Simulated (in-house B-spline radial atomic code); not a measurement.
**Fr: excited configurations**

How much energy does it take to promote electrons of Fr to other shells? Each configuration is solved by itself and compared with the reference.

Method: scalar-relativistic (spin-free one-electron X2C) BHandHLYP, spin-polarised, spherical fractional occupations, Fermi nucleus, basis-set limit. Code: in-house B-spline radial atomic code version 1.

**1. What is computed**

```
element       : francium (Z = 87)
charge        : 0
electrons     : 87
configuration : [Rn] 7s1
Hamiltonian   : scalar-relativistic (X2C)
nucleus       : Fermi, rms radius 5.695 fm
```

Outer shells as boxes (Hund's rule):

[Rn] 7s1
```
[Rn] core
7s [↑ ]
```

Where spins are not typed, each open shell is filled with up spins first.

**2. Reference run**

Settings, as recorded:

```ini
Z = 87
electrons = 87.0
configuration = [Rn] 7s1
hamiltonian = x2c
method = bhandhlyp
spin_polarised = True
nucleus = fermi
rms_radius = 5.6951
mass_number = 223
atomic_mass = 223.019734241
speed_of_light = 137.035999084
```

From the run's result record (rounded, not every field):

```text
status: converged
scf [iteration, energy, orbital gradient]:
  - [1, -24263.8944506, 1.13]
  - [2, -24264.7635701, 0.127]
  - [3, -24264.9758537, 0.0301]
  - [4, -24264.9807539, 0.0131]
  - [5, -24264.9813068, 0.00178]
  - [6, -24264.9813668, 0.000585]
  - [7, -24264.9813712, 5.44e-05]
  - [8, -24264.9813714, 2.21e-05]
  - [9, -24264.9813715, 7.48e-06]
  - [10, -24264.9813715, 1.01e-06]
  - [11, -24264.9813715, 1.03e-07]
energy [hartree]: {"total": -24264.9813715, "kinetic": 28924.5826064, "nuclear": -61979.0921222, "coulomb": 9228.10548483, "exact_exchange": -216.089628438, "xc": -222.487712056}
orbitals [hartree, bohr; first row names the columns]:
  - ["name", "occ", "eps", "<r>", "<r^2>", "<1/r>", "r_max"]
  - ["1s up", 1.0, -3723.3453, 0.013892, 0.00027625, 126.63, 0.0079071]
  - ["1s down", 1.0, -3723.3449, 0.013892, 0.00027625, 126.63, 0.0079071]
  - ["2s up", 1.0, -684.11873, 0.061236, 0.0045129, 30.069, 0.052303]
  - ["2s down", 1.0, -684.11848, 0.061236, 0.0045129, 30.069, 0.052303]
  - ["2p up", 3.0, -582.15577, 0.056431, 0.0039169, 22.992, 0.043473]
  - ["2p down", 3.0, -582.15569, 0.056431, 0.0039169, 22.992, 0.043473]
  - ["3s up", 1.0, -170.23473, 0.15972, 0.029346, 10.697, 0.14838]
  - ["3s down", 1.0, -170.23443, 0.15972, 0.029346, 10.697, 0.14838]
  - ["3p up", 3.0, -141.14322, 0.16235, 0.030699, 8.8495, 0.14916]
  - ["3p down", 3.0, -141.1431, 0.16235, 0.030699, 8.8495, 0.14916]
  - ["3d up", 5.0, -111.94761, 0.14837, 0.02576, 8.076, 0.12202]
  - ["3d down", 5.0, -111.94753, 0.14837, 0.02576, 8.076, 0.12202]
  - ["4s up", 1.0, -41.980039, 0.35, 0.13838, 4.475, 0.33216]
  - ["4s down", 1.0, -41.979559, 0.35001, 0.13838, 4.4749, 0.33217]
  - ["4p up", 3.0, -32.321612, 0.37326, 0.1584, 3.817, 0.35101]
  - ["4p down", 3.0, -32.321403, 0.37326, 0.1584, 3.817, 0.35101]
  - ["4d up", 5.0, -21.313416, 0.39088, 0.17609, 3.3947, 0.35646]
  - ["4d down", 5.0, -21.313241, 0.39088, 0.17609, 3.3947, 0.35646]
  - ["5s up", 1.0, -8.6653457, 0.75356, 0.63487, 1.8891, 0.70659]
  - ["5s down", 1.0, -8.6643621, 0.75361, 0.63494, 1.8889, 0.70663]
  - ["5p up", 3.0, -5.7437039, 0.8468, 0.80555, 1.5975, 0.78137]
  - ["5p down", 3.0, -5.7431962, 0.84674, 0.80542, 1.5976, 0.78135]
  - ["4f up", 7.0, -9.5438909, 0.39695, 0.18596, 3.018, 0.31489]
  - ["4f down", 7.0, -9.5437447, 0.39695, 0.18596, 3.018, 0.31489]
  - ["5d up", 5.0, -2.333584, 1.0348, 1.2225, 1.27, 0.90779]
  - ["5d down", 5.0, -2.3328995, 1.0348, 1.2224, 1.2701, 0.90773]
  - ["6s up", 1.0, -1.2065151, 1.7831, 3.5692, 0.73829, 1.5925]
  - ["6s down", 1.0, -1.2035028, 1.7859, 3.5809, 0.73687, 1.5942]
  - ["6p up", 3.0, -0.54507194, 2.2569, 5.7914, 0.56809, 1.9311]
  - ["6p down", 3.0, -0.54310456, 2.2457, 5.7225, 0.5703, 1.9294]
  - ["7s up", 1.0, -0.11193752, 5.5538, 35.053, 0.22355, 4.6774]
sum_r [bohr^k]: {"-1": 745.8285, "1": 55.23848, "2": 101.198}
```

Wall time 0.83 s (1 thread, shared host).

**3. [Xe] 4f14 5d10 6s1 6p6 7s1 8s1**

The settings differ from step 2 so:

```diff
@@ -2,3 +2,3 @@
 electrons = 87.0
-configuration = [Rn] 7s1
+configuration = [Xe] 4f14 5d10 6s1 6p6 7s1 8s1
 hamiltonian = x2c
```

Main fields:

```text
status: converged
scf [iteration, energy, orbital gradient]:
  - [1, -24262.4855926, 1.13]
  - [2, -24263.6044663, 0.117]
  - [3, -24263.7811475, 0.0304]
  - [4, -24263.7883421, 0.0132]
  - [5, -24263.7894083, 0.00191]
  - [6, -24263.7895112, 0.000603]
  - [7, -24263.7895202, 0.00025]
  - [8, -24263.7895221, 9.36e-05]
  - [9, -24263.7895224, 2.75e-05]
  - [10, -24263.7895224, 3.25e-06]
  - [11, -24263.7895224, 6.15e-07]
energy [hartree]: {"total": -24263.7895224, "kinetic": 28922.7650523, "nuclear": -61949.0143856, "coulomb": 9200.61793801, "exact_exchange": -215.864957015, "xc": -222.293169982}
orbitals [hartree, bohr; first row names the columns]:
  - ["name", "occ", "eps", "<r>"]
  - ["1s up", 1.0, -3723.6816, 0.013892]
  - ["1s down", 1.0, -3723.6755, 0.013892]
  - ["2s up", 1.0, -684.44921, 0.061236]
  - ["2s down", 1.0, -684.44516, 0.061236]
  - ["2p up", 3.0, -582.48599, 0.056431]
  - ["2p down", 3.0, -582.48418, 0.056431]
  - ["3s up", 1.0, -170.56485, 0.15972]
  - ["3s down", 1.0, -170.55964, 0.15972]
  - ["3p up", 3.0, -141.47312, 0.16235]
  - ["3p down", 3.0, -141.47053, 0.16235]
  - ["3d up", 5.0, -112.27702, 0.14837]
  - ["3d down", 5.0, -112.2755, 0.14837]
  - ["4s up", 1.0, -42.310352, 0.34999]
  - ["4s down", 1.0, -42.301783, 0.35003]
  - ["4p up", 3.0, -32.65141, 0.37325]
  - ["4p down", 3.0, -32.646872, 0.37324]
  - ["4d up", 5.0, -21.642597, 0.39087]
  - ["4d down", 5.0, -21.639188, 0.39084]
  - ["5s up", 1.0, -8.9943965, 0.75325]
  - ["5s down", 1.0, -8.9750845, 0.75411]
  - ["5p up", 3.0, -6.070499, 0.84639]
  - ["5p down", 3.0, -6.0593061, 0.84499]
  - ["4f up", 7.0, -9.8726676, 0.39693]
  - ["4f down", 7.0, -9.8697744, 0.39689]
  - ["5d up", 5.0, -2.6559008, 1.0323]
  - ["5d down", 5.0, -2.6396427, 1.0282]
  - ["6s up", 1.0, -1.5014365, 1.7413]
  - ["6p up", 3.0, -0.80011443, 2.142]
  - ["6p down", 3.0, -0.73704114, 2.1769]
  - ["7s up", 1.0, -0.22625144, 4.4445]
  - ["8s up", 1.0, -0.054324504, 11.41]
sum_r [bohr^k]: {"-1": 745.4787, "1": 63.10737, "2": 224.3251}
energy_minus_base [hartree]: 1.19184907
```

It took 1.4 s on 1 thread, shared host.

energy_minus_base is the energy less that of the reference run.

**4. The excitation energies**

| net move | configuration | 2|M_S|+1 | energy above the reference (eV) | largest <r> (bohr) |
| --- | --- | --- | --- | --- |
| 6s → 8s | [Xe] 4f14 5d10 6s1 6p6 7s1 8s1 | 4 | 32.432 | 11.4 |

What this shows: The promotion costs 32.432 eV. 1 of them lies more than 60 % above minus the reference's highest level (3.046 eV), in the range where a state can decay by emitting an electron. The reference has 2|M_S|+1 = 2; 1 of the configurations differ from it in spin. These are spherical averages at the typed spins, not spectroscopic levels.

Members of this set that are not shown: 1 did not converge; 12 used exact exchange with fractional occupations of an open shell, which is unsound here.
